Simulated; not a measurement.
# Si24H12C4 slab: relaxing the atoms and phonons, part 2 of 2

The task, for Si24H12C4 slab: 2 runs in a chain (relaxing the atoms and phonons).

DFT PBE, scalar-relativistic, plane waves, PAW. The steps go on from the part before.

### 3 Phonons

It takes the final geometry of step 2.

input.yaml

```yaml
crystal:
  lattice:
    - [7.6805938572, 0.0, 0.0]
    - [0.0, 7.6805938572, 0.0]
    - [0.0, 0.0, 22.80875]
  atoms:
    - { symbol: Si, position: [0.0961871148, 0.0, 0.6596887249] }
    - { symbol: Si, position: [0.0961871148, 0.5, 0.6596887249] }
    - { symbol: Si, position: [0.4038128852, 0.0, 0.6596887249] }
    - { symbol: Si, position: [0.4038128852, 0.5, 0.6596887249] }
    - { symbol: Si, position: [0.006919392, 0.25, 0.6094527715] }
    - { symbol: Si, position: [0.006919392, 0.75, 0.6094527715] }
    - { symbol: Si, position: [0.493080608, 0.25, 0.6094527715] }
    - { symbol: Si, position: [0.493080608, 0.75, 0.6094527715] }
    - { symbol: Si, position: [0.25, 0.25, 0.545012396] }
    - { symbol: Si, position: [0.25, 0.75, 0.545012396] }
    - { symbol: Si, position: [0.75, 0.25, 0.5523306] }
    - { symbol: Si, position: [0.75, 0.75, 0.5523306] }
    - { symbol: Si, position: [0.25, 0.0, 0.4860143693] }
    - { symbol: Si, position: [0.25, 0.5, 0.4860143693] }
    - { symbol: Si, position: [0.75, 0.0, 0.4908916395] }
    - { symbol: Si, position: [0.75, 0.5, 0.4908916395] }
    - { symbol: Si, position: [-0.0027329075, 0.0, 0.4283345775] }
    - { symbol: Si, position: [-0.0027329075, 0.5, 0.4283345775] }
    - { symbol: Si, position: [0.5027329075, 0.0, 0.4283345775] }
    - { symbol: Si, position: [0.5027329075, 0.5, 0.4283345775] }
    - { symbol: Si, position: [0.0, 0.25, 0.3691565737] }
    - { symbol: Si, position: [0.0, 0.75, 0.3691565737] }
    - { symbol: Si, position: [0.5, 0.25, 0.3691565737] }
    - { symbol: Si, position: [0.5, 0.75, 0.3691565737] }
    - { symbol: H, position: [-0.1510299882, 0.25, 0.3288211761] }
    - { symbol: H, position: [0.1510299882, 0.25, 0.3288211761] }
    - { symbol: H, position: [-0.1510299882, 0.75, 0.3288211761] }
    - { symbol: H, position: [0.1510299882, 0.75, 0.3288211761] }
    - { symbol: H, position: [0.3489700118, 0.25, 0.3288211761] }
    - { symbol: H, position: [0.6510299882, 0.25, 0.3288211761] }
    - { symbol: H, position: [0.3489700118, 0.75, 0.3288211761] }
    - { symbol: H, position: [0.6510299882, 0.75, 0.3288211761] }
    - { symbol: C, position: [0.161754605, 0.0, 0.7404306915] }
    - { symbol: C, position: [0.338245395, 0.0, 0.7404306915] }
    - { symbol: H, position: [0.0827898504, 0.0, 0.7804745152] }
    - { symbol: H, position: [0.4172101496, 0.0, 0.7804745152] }
    - { symbol: C, position: [0.161754605, 0.5, 0.7404306915] }
    - { symbol: C, position: [0.338245395, 0.5, 0.7404306915] }
    - { symbol: H, position: [0.0827898504, 0.5, 0.7804745152] }
    - { symbol: H, position: [0.4172101496, 0.5, 0.7804745152] }
scf:
  occupations: { method: gaussian, width: 0.05 }
output: {}
hamiltonian:
  xc: pbe
kpoints:
  mp_grid: { grid: [3, 3, 1] }
efield:
  axis: 3
  dipole_correction: true
phonons:
  method: fd
  supercell: [1, 1, 1]
  amplitude: 0.015
  rigid_motions: translations
  displaced_sites: [0, 1, 2, 3, 32, 33, 34, 35, 36, 37, 38, 39]
```

Command:

```
$ dft run input.yaml --threads 8 --pin off --max-ram 12288MiB --backend cpu --events-out ev --progress --plain --runs-dir out
```

Log, shortened:

```text
Warning: RAYON_NUM_THREADS=8 ignored (pool sized by the plan → 8); use --threads N
[...]
Pseudopotentials: kind: paw
Pseudopotential: Si, paw, valence charge 4, recommended cutoff 420 eV (normal), Si.paw
Pseudopotential: H, paw, valence charge 1, recommended cutoff 420 eV (normal), H.paw
Pseudopotential: C, paw, valence charge 4, recommended cutoff 420 eV (normal), C.paw
Functional definition: PBE
[...]
Crystal: 40 atoms, lattice volume = 1345.523 Å³
Basis set: ecut = 420 eV, 26273 PW (Γ), exchange–correlation on 108×108×320 points (8 copies of the dense FFT grid, shifted against one another)
Bands: 102, of which v1, the nominal top of the filled ones, is band 62 counted from 1 (61 counted from 0)
Symmetry: 8 space group operations
k-points: 4 of 9
[...]
  transpose residual: 2.2e-3 eV/Å²
  largest component of a force at the reference: 3.0e-3 eV/Å on a named site, 1.9e-1 eV/Å on a site at rest
  frequencies among the named sites at Γ of the cell (cm⁻¹): 110.23 137.95 138.89 144.19 178.00 180.19 191.27 210.02 254.61 256.81 343.16 361.11 410.35 416.19 422.75 427.43 433.79 433.98 661.77 666.02 681.16 681.21 686.11 687.96 942.75 944.03 1010.09 1014.44 1203.35 1205.47 1457.97 [...]
  unstable modes among the named sites: 0
  frequencies as built, with no sum rule (cm⁻¹): 110.24 137.94 138.90 144.18 178.00 180.19 191.26 210.02 254.61 256.81 343.15 361.11 410.35 416.19 422.75 427.43 433.78 433.98 661.78 666.02 681.17 681.20 686.12 687.97 942.76 944.04 1010.11 1014.46 1203.36 1205.48 1457.97 1462.62 3022.75 [...]
  zero-point energy: 1.890513 eV/cell   skipped modes (ω ≤ 0): 0
  not written: the harmonic force-constant file, the file of eigenvectors (these modes' are written with the force constants), the density of states and the dispersion, which are of every site
```

Wall time 1.8 min (8 threads of Arm Neoverse V1, shared host); peak memory 3.2 GiB.

### 4 The runs side by side

What follows sums up all 2 parts.

```
step  energy (eV)  gap on the mesh (eV)  time
   2   -16447.753                  1.30  49 s
```

```
            quantity                                                      value
local modes (step 3)  1014, 1203, 1205, 1458, 1463, 3023, 3024, 3045, 3048 cm⁻¹
```

**Reading.** The modes of step 3 move 12 of the 40 atoms alone, the rest held, so they are local, harmonic estimates and the soft ones are least sound.

The gaps are Kohn-Sham values of a semilocal functional, not quasiparticle or optical gaps. Such gaps usually fall short of the measured ones.
